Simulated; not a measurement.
# B₂F₂H₅P, SMILES FB(F)[BH2-][PH3+]: energies of removing a hydrogen

Program: the DFT code, driven from Python.

Run as a notebook:

**Cell 1**
```python
import dft as az
```

**Cell 2**
```python
BASIS = 'def2-TZVP'
XC = 'r2scan'
```

**Cell 3**
```python
def total_energy(molecule, charge=0, unpaired=0):
    calc = molecule.calculation().basis(gaussian=BASIS).functional(XC)
    if charge:
        calc = calc.charge(charge)
    if unpaired:
        calc = calc.spin('collinear', total=unpaired)
    return calc.run(threads=1, backend='cpu').report['free_energy_ev']
```

**Cell 4**
```python
def without(molecule, index):
    rest = az.Crystal.molecule()
    for i, site in enumerate(molecule.cartesian_sites):
        if i != index:
            rest = rest.atom(site.symbol, site.position_ang)
    return rest
```

**Cell 5**
```python
geometry_ang = [
    ('F', (2.6395, 0.6581, -0.3651)),
    ('B', (1.5634, -0.0919, 0.2396)),
    ('F', (1.6969, -0.5786, 1.5932)),
    ('B', (0.1789, -0.4153, -0.6321)),
    ('P', (-1.3172, 0.3515, 0.24)),
    ('H', (0.0286, -1.5939, -0.7145)),
    ('H', (0.2774, 0.0476, -1.7252)),
    ('H', (-2.4775, 0.0964, -0.515)),
    ('H', (-1.132, 1.742, 0.3585)),
    ('H', (-1.4578, -0.2159, 1.5207)),
]
geometry = az.Crystal.molecule()
for symbol, xyz in geometry_ang:
    geometry = geometry.atom(symbol, xyz)

whole = total_energy(geometry, 0)
hydrogen = total_energy(az.Crystal.molecule().atom('H', (0, 0, 0)), 0, 1)
print(f'E(molecule) = {whole:.5f} eV, E(H) = {hydrogen:.5f} eV')
for index in [6, 9]:
    radical = total_energy(without(geometry, index), 0, 1)
    print(f'H{index}: homolysis {23.060548 * (radical + hydrogen - whole):.1f} kcal/mol')
```
Output:
```text
E(molecule) = -16158.02871 eV, E(H) = -13.60370 eV
H6: homolysis 96.6 kcal/mol
H9: homolysis 90.2 kcal/mol
```

Total energies depend on the basis set; only differences at equal settings carry meaning. The geometry is a force-field or estimated start, not a minimum of this method, and the basis set is short of its limit. All parts are taken at fixed geometry, without zero-point energy. Timing: 41 s on 1 thread of Intel(R) Xeon(R) Platinum 8259CL CPU @ 2.50GHz (Skylake/Cascade Lake) (shared host), peak memory 0.36 GiB.

(Lines on the test bed's own set-up are left out of the output.)
